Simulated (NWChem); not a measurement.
|  | SMILES | formula | geometry optimised at |
|---|---|---|---|
| A | FC=C(F)F | C2HF3 | PBE0/def2-SVP |
| B | C=C[Si@H](F)Cl | C2H4ClFSi | PBE0/def2-SVP |
| C | O=C1CCCC1 | C5H8O | PBE0/def2-SVP |
| D | CCOCC | C4H10O | PBE-D3(BJ)/def2-SVP |

Problem. Rank by dipole moment, lowest first, as NWChem gives it at B3LYP/STO-3G. Flexible species stand in one conformer each, which need not be the lowest.

Solution. A (0.47 D), D (1.01 D), C (1.69 D), B (2.69 D)
